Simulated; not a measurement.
# LiSc: stress in a strained cell

Aim: deform LiSc (z strained by +3 % at fixed volume) and compute stress, forces and field gradients with LAPW, PAW and all-electron datasets made for the crystal.

Computed with an electronic-structure code (DFT PBE, scalar-relativistic, unless a step's input says otherwise).

1 further run of the same task is left out (set aside as unsound or not needed).

### Step 1. Starting point

Symmetry: Pm-3m, No. 221, cubic system. Conventional cell: a = 3.487 Å, b = 3.487 Å, c = 3.487 Å, α = 90.00°, β = 90.00°, γ = 90.00°. Around Li (site symmetry m-3m) lie 8 Sc at 3.02 Å. Sc (site symmetry m-3m) has 8 Li at 3.02 Å as nearest neighbours.

Coordinates:

```cif
data_structure
_symmetry_space_group_name_H-M 'P 1'
_symmetry_Int_Tables_number 1
_cell_length_a 3.4865
_cell_length_b 3.4865
_cell_length_c 3.4865
_cell_angle_alpha 90.000
_cell_angle_beta 90.000
_cell_angle_gamma 90.000
_cell_volume 42.38
loop_
_atom_site_label
_atom_site_type_symbol
_atom_site_fract_x
_atom_site_fract_y
_atom_site_fract_z
_atom_site_occupancy
Li1 Li 0.00000 0.00000 0.00000 1
Sc1 Sc 0.50000 0.50000 0.50000 1
```

Atoms are numbered in the order of the input: Li1, Sc2.

### Step 2. After the deformation

Space group Pm-3m before, P4/mmm after.

### Step 3. All-electron LAPW

input.yaml

```yaml
crystal:
  lattice:
    - [3.4353677092, 0.0, 0.0]
    - [0.0, 3.4353677092, 0.0]
    - [0.0, 0.0, 3.5911129597]
  atoms:
    - { symbol: Li, position: [0.0, 0.0, 0.0] }
    - { symbol: Sc, position: [0.5, 0.5, 0.5] }
kpoints:
  mp_grid: { grid: [11, 11, 11] }
scf:
  occupations: { method: fermi_dirac, width: 0.05 }
hamiltonian:
  xc: pbe
  pseudopotentials: { kind: all_electron, lapw: { basis_error: 0.00025 } }
output:
  forces: true
  stress: true
  eigenvalues: true
```

Started as:

```bash
> dft run input.yaml --threads 1 --pin off --max-ram 2048MiB --backend cpu --events-out ev --progress --plain --runs-dir out
```

The log of the run (excerpt; [...] marks lines left out):

```text
LAPW: plane waves up to 6.850 Å⁻¹, error target 2.5e-4 eV per atom; small_component_spin mean_spin; Li in spheres of 1.303 Å, 3 of its electrons in bands, Dirac shells []; Sc in spheres of 1.718 Å, 11 of its electrons in bands, Dirac shells []
[...]
Pseudopotentials: kind: all_electron
Pseudopotential: Li, LAPW, valence charge 3, Koelling and Harmon's equation, gaussian nucleus
Pseudopotential: Sc, LAPW, valence charge 11, Koelling and Harmon's equation, gaussian nucleus
Functional definition: PBE
[...]
Crystal: 2 atoms, lattice volume = 42.381 Å³
Basis set: ecut = 178.76606161681795 eV, 251 PW (Γ), exchange–correlation at level 2
Bands: 11, of which v1, the nominal top of the filled ones, is band 7 counted from 1 (6 counted from 0)
Symmetry: 16 space group operations
Space group: P4/mmm (ITA 123), of the structure as read, at distance tolerance 3.5e-5 Å
k-points: 126 of 1331
[...]
SCF iter   1: F=—  HF=-21000.041687 eV  |F-HF|=—  |Δ(HF+E_count)|=         —  Δρ=1.76e-2  dr2=2.70e-1  ethr=1.92e-3  ⟨swp⟩=2.0  Hψ=10179  notcnv=0
[...]
SCF iter   7: F=-20999.834156 eV  HF=-20999.834156 eV  |F-HF|=5.85e-8  |Δ(HF+E_count)|=   9.35e-7  Δρ=3.21e-6  dr2=9.45e-9  ethr=6.46e-9  ⟨swp⟩=2.3  Hψ=4189  notcnv=0
[...]
SCF converged after 7 iterations
Free energy (F): -20999.834156 eV
[...]
E sigma→0 (E₀):  -20999.822541 eV
Entropy (-TS):   -0.023230 eV (-11.615 meV/atom)
Fermi energy:    6.071112 eV
[...]
--- Forces (eV/Å), atoms counted from 1 ---
  atom   1  Li    -0.00000000     0.00000000     0.00000000
  atom   2  Sc     0.00000000    -0.00000000    -0.00000000
[...]
--- Stress (GPa, compression-positive) ---
        0.351347      -0.000000      -0.000000
       -0.000000       0.351347      -0.000000
       -0.000000      -0.000000      -0.640691
  P = ⅓ Tr σ = 0.0207 GPa (0.207 kbar)
--- Band table (eV; the first three rows and the last of 126) ---
  k-point 0: bands = ["-43.9364", "-39.1167", "-22.4955", "-22.4790", "-22.4790", "1.5348", "6.0695", "6.0724", "8.5265", "8.5265", "8.6385"]
[...]
```

Wall time 31 s (1 thread of AMD EPYC (Zen 3), shared host); peak memory 0.38 GiB.

Read from it: pressure 0.02 GPa; no gap.

### Step 4. PAW with frozen cores

input.yaml: that of step 3 with these lines changed.

```diff
@@ -14,3 +14,3 @@
   xc: pbe
-  pseudopotentials: { kind: all_electron, lapw: { basis_error: 0.00025 } }
+  pseudopotentials: { kind: paw }
 output:
@@ -19 +19,2 @@
   eigenvalues: true
+  efg: { contact_densities: true }
```

Started as:

```bash
> dft run input.yaml --threads 1 --pin off --max-ram 2048MiB --backend cpu --events-out ev --progress --plain --runs-dir out
```

The log of the run (excerpt; [...] marks lines left out):

```text
[...]
Pseudopotentials: kind: paw
Pseudopotential: Li, paw, valence charge 3, recommended cutoff 420 eV (normal)
Pseudopotential: Sc, paw, valence charge 11, recommended cutoff 420 eV (normal)
[... 1 set-up line as earlier in the session ...]
[...]
Crystal: 2 atoms, lattice volume = 42.381 Å³
Basis set: ecut = 420 eV, 833 PW (Γ), exchange–correlation on 48×48×50 points (8 copies of the dense FFT grid, shifted against one another)
Bands: 11, of which v1, the nominal top of the filled ones, is band 7 counted from 1 (6 counted from 0)
[... 2 set-up lines as earlier in the session ...]
k-points: 126 of 1331
[...]
SCF iter   1: F=—  HF=-2340.091386 eV  |F-HF|=—  |Δ(HF+E_count)|=         —  Δρ=2.45e-3  dr2=3.56e-3  ethr=1.77e-3  ⟨swp⟩=4.0  Hψ=6984  notcnv=0
[...]
Fermi energy:    5.946564 eV
[...]
--- Forces (eV/Å), atoms counted from 1 ---
  atom   1  Li    -0.00000000     0.00000000     0.00000000
  atom   2  Sc     0.00000000    -0.00000000    -0.00000000
[...]
--- Stress (GPa, compression-positive) ---
        0.347867      -0.000000       0.000000
       -0.000000       0.347867       0.000000
        0.000000       0.000000      -0.644558
  P = ⅓ Tr σ = 0.0171 GPa (0.171 kbar)
--- PAW observables at the nuclei: V_zz in 10²¹ V/m², potentials from the cell's mean, atoms counted from 1 ---
  atom   1  Li V_zz =    -0.004082   η = 0.0000   by run symmetry: allowed
            electrostatic potential = -168.112717 V   contact ρ = 95.014978 e/Å³
  atom   2  Sc V_zz =    -0.205624   η = 0.0000   by run symmetry: allowed
            electrostatic potential = -2364.166378 V   contact ρ = 48561.810034 e/Å³
--- Band table (eV; the first three rows and the last of 126) ---
  k-point 0: bands = ["-44.0596", "-39.2440", "-22.6197", "-22.6033", "-22.6033", "1.4088", "5.9451", "5.9481", "8.4021", "8.4021", "8.5142"]
[...]
```

Run time: 10 s. Hardware: 1 thread of AMD EPYC (Zen 3), shared host; peak memory 0.4 GiB.

This run gives: pressure 0.02 GPa; no gap; Vzz Li1 0.00 (η = 0.00), Sc2 -0.21 (η = 0.00) (10²¹ V/m²).

### Step 5. All-electron PAW on datasets made for the crystal

input.yaml: that of step 4 with these lines changed.

```diff
@@ -14,3 +14,3 @@
   xc: pbe
-  pseudopotentials: { kind: paw }
+  pseudopotentials: { kind: all_electron, datasets: crystal }
 output:
```

Started as:

```bash
> dft run input.yaml --threads 1 --pin off --max-ram 2048MiB --backend cpu --events-out ev --progress --plain --runs-dir out
```

The log of the run (excerpt; [...] marks lines left out):

```text
[...]
band count auto-derived: 12 (N_el = 12.0; filled up to band 6; 10 by the electrons, moments and atoms)
[...]
[... 1 set-up line as earlier in the session ...]
Pseudopotential: Li, paw, valence charge 1, recommended cutoff 200 eV (normal), Koelling and Harmon's equation, gaussian nucleus
Pseudopotential: Sc, paw, valence charge 11, recommended cutoff 200 eV (normal), Koelling and Harmon's equation, gaussian nucleus
[... 1 set-up line as earlier in the session ...]
[...]
Crystal: 2 atoms, lattice volume = 42.381 Å³
Basis set: ecut = 200 eV, 261 PW (Γ), exchange–correlation on 32×32×36 points (8 copies of the dense FFT grid, shifted against one another)
Bands: 12, of which v1, the nominal top of the filled ones, is band 6 counted from 1 (5 counted from 0)
[... 2 set-up lines as earlier in the session ...]
k-points: 126 of 1331
[...]
--- Forces (eV/Å), atoms counted from 1 ---
  atom   1  Li    -0.00000000     0.00000000     0.00000000
  atom   2  Sc     0.00000000    -0.00000000    -0.00000000
[...]
--- Stress (GPa, compression-positive) ---
        0.352505      -0.000000      -0.000000
       -0.000000       0.352505      -0.000000
       -0.000000      -0.000000      -0.639613
  P = ⅓ Tr σ = 0.0218 GPa (0.218 kbar)
--- PAW observables at the nuclei: V_zz in 10²¹ V/m², potentials from the cell's mean, atoms counted from 1 ---
  atom   1  Li V_zz =    -0.003290   η = 0.0000   by run symmetry: allowed
            electrostatic potential = -168.107724 V   contact ρ = 95.021017 e/Å³
  atom   2  Sc V_zz =    -0.210933   η = 0.0000   by run symmetry: allowed
            electrostatic potential = -2364.134649 V   contact ρ = 48607.617785 e/Å³
--- Band table (eV; the first three rows and the last of 126) ---
  k-point 0: bands = ["-43.9358", "-22.4952", "-22.4786", "-22.4786", "1.5349", "6.0696", "6.0725", "8.5266", "8.5266", "8.6387"]
[...]
```

It took 23 s on 1 thread of AMD EPYC (Zen 3), shared host; peak memory 0.44 GiB.

This run gives: pressure 0.02 GPa; no gap; Vzz Li1 0 (by symmetry or below 0.004), Sc2 -0.21 (η = 0.00) (10²¹ V/m²).

### Step 6. Side by side

Stress (GPa, compression positive):

```
          method    xx    yy     zz    yz    xz    xy
            LAPW  0.35  0.35  -0.64  0.00  0.00  0.00
             PAW  0.35  0.35  -0.64  0.00  0.00  0.00
crystal datasets  0.35  0.35  -0.64  0.00  0.00  0.00
```

```
          method  pressure (GPa)  Vzz Li1 (10²¹ V/m²)  Vzz Sc2 (10²¹ V/m²)  SCF cycles, all passes  time
            LAPW            0.02                    –                    –                       7  31 s
             PAW            0.02                 0.00                -0.21                       6  10 s
crystal datasets            0.02                 0.00                -0.21                       9  23 s
```

### Step 7. Summary of results

```
                                 quantity                                           value
                                 pressure  LAPW 0.02, PAW 0.02, crystal datasets 0.02 GPa
largest shear or deviatoric stress (LAPW)                                        0.66 GPa
```

**Reading.** The largest part of the stress beyond the pressure is 0.66 GPa in size, in the zz component; the atoms are carried along and not relaxed. No run of the undeformed cell stands beside it, so the pressure holds what the given cell had before the change. PAW: stress within 0.01 GPa of LAPW. Crystal datasets: stress within 0.01 GPa of LAPW.
